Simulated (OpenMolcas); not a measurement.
# Si, step by step

We compute a series of 9 runs (ROHF/cc-pVDZ, CASSCF(4,4)/cc-pVDZ, CASPT2(4,4)/cc-pVDZ, CASPT2[IPEA 0](4,4)/cc-pVDZ, SC-NEVPT2(4,4)/cc-pVDZ, PC-NEVPT2(4,4)/cc-pVDZ, MC-PDFT[tPBE](4,4)/cc-pVDZ, MC-PDFT[ftPBE](4,4)/cc-pVDZ, and more) of Si. 

Program for the calculation: OpenMolcas 26.06.

70 further runs of the same task are left out: 70 set aside as unsound or not needed.

**1. A single-point energy at ROHF/cc-pVDZ (run 1)**

The input, step1.input:

```
>>> EXPORT MOLCAS_PRINT=2
&gateway
baslib=$CurrDir
coord
1
angstrom
Si       0.000000       0.000000       0.000000
basis=cc-pVDZ
group=NoSym
&seward
&scf
uhf
spin=3
prorbitals=1 1
&rasscf
fileorb=$Project.UnaOrb
spin=3
nactel=2 0 0
inactive=6
ras2=2
outorbitals=Canonical
orblisting=Nothing
```

The basis set cc-pVDZ is read from a file made from the Basis Set Exchange's data (not shown).

On the command line:

```
export MOLCAS_MEM=1860
pymolcas step1.input > step1.log
```

Standard output:

```text
--- Start Module: gateway ---
[...]
--- Stop Module: gateway /rc=_RC_ALL_IS_WELL_ ---
[...]
      Basis functions           18
[...]
--- Start Module: scf ---
[...]
       Convergence after  19 Iterations
[...]
::    Total SCF energy                               -288.8500765667
[...]
      Total spin, S                                     1.0036455506
[...]
--- Stop Module: scf /rc=_RC_ALL_IS_WELL_ ---
--- Start Module: rasscf ---
[...]
      Number of active orbitals                  2
[...]
      Spin quantum number                      1.0
[...]
      Active orbitals                            2
[...]
      Number of CSFs                             1
[...]
      Number of root(s) required                 1
[...]
      Convergence after  7 iterations
[...]
      printout of CI-coefficients larger than  0.05 for root  1
      energy=    -288.846437
      conf/sym  11     Coeff  Weight
             1  uu   1.00000 1.00000
      Natural orbitals and occupation numbers for root  1
      sym 1:   1.000000   1.000000
      ************************************************************************************************************************
      *                                                    Final results                                                     *
[...]
::    RASSCF root number  1 Total energy:   -288.84643692
[...]
      Total electronic charge=   14.000000
      Total            charge=   -0.000000
[...]
      Dipole Moment (debye):
      Origin of the operator (angstrom)=    0.0000    0.0000    0.0000
                   X= -3.1328E-13               Y=  6.8560E-14               Z=  1.2440E-13           Total=  3.4398E-13
      Quadrupole Moment (debye*angstrom):
[...]
--- Stop Module: rasscf /rc=_RC_ALL_IS_WELL_ ---
[...]
```

Run time: 3.3 s. Hardware: 1 thread of Intel Xeon Platinum 8259CL at 2.50GHz (Skylake/Cascade Lake), shared host; peak memory 0.37 GiB.

**2. The Si atom: the energy at CASSCF(4,4)/cc-pVDZ (run 2)**

The input, step2.inp:

```
* Si CASSCF

&GATEWAY
  BasLib=$CurrDir
  Coord
  1
  angstrom
  Si       0.000000       0.000000       0.000000
  Basis=cc-pVDZ
  Group=NoSym

&SEWARD

&RASSCF
  FileOrb=$CurrDir/step1.RasOrb
  Spin=3
  Nactel=4 0 0
  Inactive=5
  Ras2=4
  OrbListing=Nothing
```

The basis set cc-pVDZ is read from a file made from the Basis Set Exchange's data (not shown).

Run the same way, it converges to -288.85968 Eh (log not shown).

Runs 3 to 5 aren't shown in full; the table further down has their settings and results.

**3. The Si atom: the energy at PC-NEVPT2(4,4)/cc-pVDZ (run 6)**

The input, step6.input:

```
* Si NEVPT2
>>> EXPORT MOLCAS_PRINT=2
&GATEWAY
BasLib=$CurrDir
Coord
1
angstrom
Si       0.000000       0.000000       0.000000
Basis=cc-pVDZ
Group=NoSym
&SEWARD
&RASSCF
FileOrb=$CurrDir/step2.RasOrb
Spin=3
Nactel=4 0 0
Inactive=5
Ras2=4
OrbListing=Nothing
&CASPT2
PC-NEVPT2
Frozen=5
```

The basis set cc-pVDZ is read from a file made from the Basis Set Exchange's data (not shown).

Run the same way, it converges to -288.90114 Eh (log not shown).

Runs 7 to 8 aren't shown in full; the table further down has their settings and results.

**4. The Si atom: the energy at MRCI(4,4)/cc-pVDZ (run 9)**

The input, step9.inp:

```
* Si MRCI
>>> EXPORT MOLCAS_PRINT=2
&GATEWAY
BASLIB=$CurrDir
COORD
1
angstrom
Si       0.000000       0.000000       0.000000
BASIS=cc-pVDZ
GROUP=NoSym
&SEWARD
&RASSCF
FILEORB=$CurrDir/step2.RasOrb
SPIN=3
NACTEL=4 0 0
INACTIVE=5
RAS2=4
ORBLISTING=Nothing
&MOTRA
LUMORB
FROZEN=5
&GUGA
ELECTRONS=4
SPIN=3
INACTIVE=0
ACTIVE=4
CIALL=1
&MRCI
SDCI
```

The basis set cc-pVDZ is read from a file made from the Basis Set Exchange's data (not shown).

Run the same way, it converges to -288.91462 Eh (log not shown).

**5. All runs side by side**

| run | level | active rule | inactive | energy (Eh) | dipole moment (D) of the reference | wall time |
| --- | --- | --- | --- | --- | --- | --- |
| 1 | ROHF/cc-pVDZ | – | – | -288.846437 | 0.00 | 3.3 s |
| 2 | CASSCF(4,4)/cc-pVDZ | full valence | 5 | -288.859676 | 0.00 | 2.3 s |
| 3 | CASPT2(4,4)/cc-pVDZ | full valence | 5 | -288.897904 | 0.00 | 2.3 s |
| 4 | CASPT2[IPEA 0](4,4)/cc-pVDZ | full valence | 5 | -288.905684 | 0.00 | 2.2 s |
| 5 | SC-NEVPT2(4,4)/cc-pVDZ | full valence | 5 | -288.900983 | 0.00 | 2.5 s |
| 6 | PC-NEVPT2(4,4)/cc-pVDZ | full valence | 5 | -288.901135 | 0.00 | 2.2 s |
| 7 | MC-PDFT[tPBE](4,4)/cc-pVDZ | full valence | 5 | -289.213454 | 0.00 | 2.6 s |
| 8 | MC-PDFT[ftPBE](4,4)/cc-pVDZ | full valence | 5 | -289.278672 | 0.00 | 2.6 s |
| 9 | MRCI(4,4)/cc-pVDZ | full valence | 5 | -288.914623 | 0.00 | 2.4 s |

**6. What came out**

| quantity | value |
| --- | --- |
| Si atom, run 9: total energy | -288.91462 Eh |
| Si atom, run 9: dipole moment (CASSCF density) | 0.00 D |

Below the ROHF energy at the same shape and in the same basis (cc-pVDZ): CASSCF(4,4) -13.2 mEh; CASPT2(4,4) -51.5 mEh; CASPT2[IPEA 0](4,4) -59.2 mEh; SC-NEVPT2(4,4) -54.5 mEh; PC-NEVPT2(4,4) -54.7 mEh; MRCI(4,4) -68.2 mEh. Active-space methods hold only the correlation inside their space unless a perturbation or CI step follows. All runs together took 22 s, the longest 3.3 s.
